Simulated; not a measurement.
**Molecular dynamics of Ba$_{8}$Na$_{3}$Os$_{4}$O$_{24}$, charge -1**

Input:

```yaml
crystal:
  lattice:
    - [8.36987, 0.0, 0.0]
    - [0.0, 8.36987, 0.0]
    - [0.0, 0.0, 8.36987]
  atoms:
    - { symbol: Na, position: [0.52545766, 0.49348381, 0.49428901] }
    - { symbol: Ba, position: [0.25149484, 0.20409537, 0.25447283] }
    - { symbol: Ba, position: [0.70741313, 0.78145884, 0.79354933] }
    - { symbol: Os, position: [0.01469597, -0.00474572, 0.00693317] }
    - { symbol: O, position: [0.22782132, 0.53730957, 0.4819237] }
    - { symbol: O, position: [0.46652118, 0.21453643, 0.53973937] }
    - { symbol: O, position: [0.78989459, 0.47781727, 0.43274261] }
    - { symbol: O, position: [0.53899098, 0.78659533, 0.43207605] }
    - { symbol: O, position: [0.43850576, 0.43975121, 0.21342756] }
    - { symbol: O, position: [0.55613561, 0.54379444, 0.80315649] }
    - { symbol: Na, position: [-0.04344371, 0.01501967, 0.4843915] }
    - { symbol: Ba, position: [0.75807066, 0.78489621, 0.26442055] }
    - { symbol: Ba, position: [0.28170425, 0.20894676, 0.7518848] }
    - { symbol: Os, position: [0.48983243, 0.50826774, 0.01104738] }
    - { symbol: O, position: [0.71371527, 0.00871161, 0.50989069] }
    - { symbol: O, position: [-0.02705051, 0.7612743, 0.53504325] }
    - { symbol: O, position: [0.26144736, -0.0194184, 0.49899949] }
    - { symbol: O, position: [0.045382, 0.28710072, 0.5524667] }
    - { symbol: O, position: [-0.00817547, 0.01075593, 0.23564412] }
    - { symbol: O, position: [0.00533092, -0.03196868, 0.79420974] }
    - { symbol: Na, position: [-0.00281448, 0.52244674, 0.00427492] }
    - { symbol: Ba, position: [0.76140709, 0.26398007, 0.76282177] }
    - { symbol: Ba, position: [0.29155292, 0.77940624, 0.23669633] }
    - { symbol: Os, position: [0.48592051, -0.0126149, 0.51509632] }
    - { symbol: O, position: [0.73432173, 0.44133638, 0.03220381] }
    - { symbol: O, position: [-0.00546896, 0.22278567, 0.04405389] }
    - { symbol: O, position: [0.29320174, 0.55993644, -0.05270979] }
    - { symbol: O, position: [0.03813795, 0.78334045, 0.01863503] }
    - { symbol: O, position: [-0.04069174, 0.52316836, 0.69816648] }
    - { symbol: O, position: [0.03344221, 0.49523582, 0.28116317] }
    - { symbol: Ba, position: [0.21770751, 0.74627837, 0.70562621] }
    - { symbol: Ba, position: [0.72317107, 0.22641232, 0.20184305] }
    - { symbol: Os, position: [0.01356093, 0.50476452, 0.48425279] }
    - { symbol: O, position: [0.23141872, -0.00885613, -0.01813289] }
    - { symbol: O, position: [0.54433337, 0.71816119, 0.07683915] }
    - { symbol: O, position: [0.77302006, -0.01879682, 0.00617394] }
    - { symbol: O, position: [0.49040629, 0.26682034, -0.05257583] }
    - { symbol: O, position: [0.4718784, -0.01042469, 0.71721074] }
    - { symbol: O, position: [0.4738849, 0.05687138, 0.28431125] }
total_charge: -1
basis:
  ecutwfc: 420.0
kpoints:
  mp_grid: { grid: [1, 1, 1] }
hamiltonian:
  xc: pbe
scf:
  occupations: { method: fermi_dirac, width: 0.05 }
  lower_state_search: "off"
md:
  timestep: 1
  n_steps: 400
  ensemble: nve
  temperature: 2400.0
  initial_velocities: maxwell_boltzmann
  seed: 452378
```

Command:

```bash
$ dft run input.yaml --threads 2 --pin off --max-ram 5120MiB --backend cpu --events-out ev --progress --plain --runs-dir out
```

It goes on from the last frame of an earlier run, with new velocities.

Output, in part (step lines):

```
md step     0: t =     0.00 fs  T =  2400.0 K  F+E_penalty+E_count = -111212.25580389 eV  E_kin = 11.788512 eV  conserved = -111200.46729198 eV  (13 SCF iters)
md step     1: t =     1.00 fs  T =  2459.2 K  F+E_penalty+E_count = -111212.54716161 eV  E_kin = 12.079290 eV  conserved = -111200.46787161 eV  (11 SCF iters)
md step     2: t =     2.00 fs  T =  2510.2 K  F+E_penalty+E_count = -111212.79798426 eV  E_kin = 12.329784 eV  conserved = -111200.46820015 eV  (11 SCF iters)
md step     3: t =     3.00 fs  T =  2551.6 K  F+E_penalty+E_count = -111213.00136892 eV  E_kin = 12.533041 eV  conserved = -111200.46832813 eV  (11 SCF iters)
md step     4: t =     4.00 fs  T =  2582.5 K  F+E_penalty+E_count = -111213.15345115 eV  E_kin = 12.685145 eV  conserved = -111200.46830632 eV  (11 SCF iters)
md step     5: t =     5.00 fs  T =  2602.8 K  F+E_penalty+E_count = -111213.25277016 eV  E_kin = 12.784608 eV  conserved = -111200.46816202 eV  (6 SCF iters)
md step     6: t =     6.00 fs  T =  2612.5 K  F+E_penalty+E_count = -111213.29995031 eV  E_kin = 12.832056 eV  conserved = -111200.46789445 eV  (5 SCF iters)
md step     7: t =     7.00 fs  T =  2612.1 K  F+E_penalty+E_count = -111213.29776655 eV  E_kin = 12.830283 eV  conserved = -111200.46748402 eV  (5 SCF iters)
[... lines left out ...]
```

The steps, from the saved trajectory:

```
time (fs)  T (K)  potential energy less start (eV)  conserved less start (meV/atom)
      0.0   2400                             0.000                             0.00
     13.0   2490                            -0.438                             0.10
     26.0   2353                             0.233                             0.07
     39.0   2272                             0.632                             0.08
     52.0   2528                            -0.628                             0.08
     65.0   2371                             0.144                             0.09
     78.0   2129                             1.336                             0.10
     91.0   2221                             0.882                             0.02
    104.0   1935                             2.283                             0.03
    117.0   1458                             4.636                             0.19
    130.0   2040                             1.769                             0.05
    143.0   2737                            -1.655                             0.00
    156.0   2552                            -0.739                             0.13
    169.0   2297                             0.509                             0.12
    182.0   2310                             0.445                             0.11
    195.0   2357                             0.209                             0.00
    208.0   2171                             1.126                             0.07
    221.0   2261                             0.686                             0.11
    234.0   2276                             0.615                             0.10
    247.0   2349                             0.255                             0.05
    260.0   2193                             1.017                             0.08
    273.0   1770                             3.100                             0.14
    286.0   2009                             1.920                             0.00
    299.0   2203                             0.968                             0.04
    312.0   2215                             0.912                             0.08
    325.0   2386                             0.073                             0.06
    338.0   2320                             0.399                             0.14
    351.0   2341                             0.293                             0.11
    364.0   2434                            -0.163                             0.06
    377.0   2285                             0.569                             0.07
    390.0   2168                             1.139                             0.05
```

All steps were run. The conserved energy stayed within 0.2 meV per atom of its start (net change 0.069 meV per atom), so the integration is sound. A run of 0.4 ps of so small a system gives no equilibrium averages. Limits of this set-up: coarse k mesh, charged cell in a uniform background, uncorrected.

Mean squared displacements from the first frame to the last, about the centre of mass: Na 0.17 Å², Ba 0.30 Å², Os 0.11 Å², O 0.72 Å².

Last frame:

```xyz
39
Lattice="8.3699 0.0000 0.0000 0.0000 8.3699 0.0000 0.0000 0.0000 8.3699" Properties=species:S:1:pos:R:3
Na 4.371 4.643 4.189
Ba 1.771 1.966 2.389
Ba 6.433 6.373 6.674
Os -0.104 0.203 -0.261
O 1.888 4.111 3.462
O 4.303 1.842 3.954
O 6.670 4.153 4.274
O 4.049 6.529 4.881
O 3.801 4.781 1.882
O 4.423 3.179 6.904
Na -0.161 -0.325 4.057
Ba 6.604 6.357 1.983
Ba 2.105 2.290 6.300
Os 4.185 4.049 0.185
O 6.101 -0.338 4.459
O -0.126 5.873 3.753
O 2.373 -0.055 4.142
O 0.041 2.192 4.272
O 0.332 -0.069 1.796
O 0.065 0.189 6.288
Na -0.028 4.442 0.020
Ba 6.563 2.102 6.140
Ba 1.802 6.220 1.747
Os 4.206 -0.072 4.262
O 6.100 4.489 0.398
O -0.051 2.033 -0.445
O 2.291 4.273 -0.219
O -0.004 6.695 -0.394
O 0.512 4.263 5.821
O -0.424 3.718 2.043
Ba 2.063 6.457 6.356
Ba 6.200 2.130 2.197
Os 0.016 3.880 4.011
O 1.926 0.262 -0.287
O 4.246 5.848 -0.205
O 6.388 0.042 -0.260
O 3.755 2.521 1.228
O 4.351 0.399 6.203
O 4.239 -0.424 2.568
```

Time of the run: 21 min on 2 threads of Arm Neoverse V2 (shared host), peak memory 0.8 GiB.
